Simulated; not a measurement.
# Re (omega type): a relaxation

Wanted: a converged relaxation for Re (omega type), and a check of what comes out. The structure is shown as the input types it.

Method: DFT, PBE, PAW with the program's default frozen-core files, scalar-relativistic, computed with an electronic-structure code.

## (1) The calculation

Contents of input.yaml:

```yaml
crystal:
  lattice:
    - [3.6548582904, 0.0, 0.0]
    - [-1.8274291452, 3.1652001268, 0.0]
    - [0.0, 0.0, 2.285864976]
  atoms:
    - { symbol: Xx, position: [0.0, 0.0, 0.0] }
    - { symbol: Re, position: [0.3333333333, 0.6666666667, 0.5] }
    - { symbol: Re, position: [0.6666666667, 0.3333333333, 0.5] }
kpoints:
  mp_grid: { grid: [9, 9, 13] }
scf:
  occupations: { method: fermi_dirac, width: 0.08 }
  max_iter: 100
hamiltonian:
  xc: pbe
  pseudopotentials: { kind: paw }
output:
  forces: true
  stress: true
relax:
  f_tol: 0.005
  max_steps: 30
  cell: { stress_tol: 0.38, fix: [volume] }
```

Command:

```bash
> dft run input.yaml --threads 1 --pin off --max-ram 3072MiB --backend cpu --events-out ev --progress --plain --runs-dir out
```

Q: Will this input give a usable result? If not, why, and what should change?

Nothing was computed: the input was turned down at the start. Its message: «line 7 column 17: `Xx` is not an element symbol (H … Og, case-exact)»

One of the atoms is labelled with something that isn't a chemical symbol in the accepted spelling.

Remedy: write the element's symbol correctly.

Run time: the run behind this (3 atoms in its input) lasted 0.02 s of wall time on one thread of Arm Neoverse V2. The host was shared, and the program was a development build.
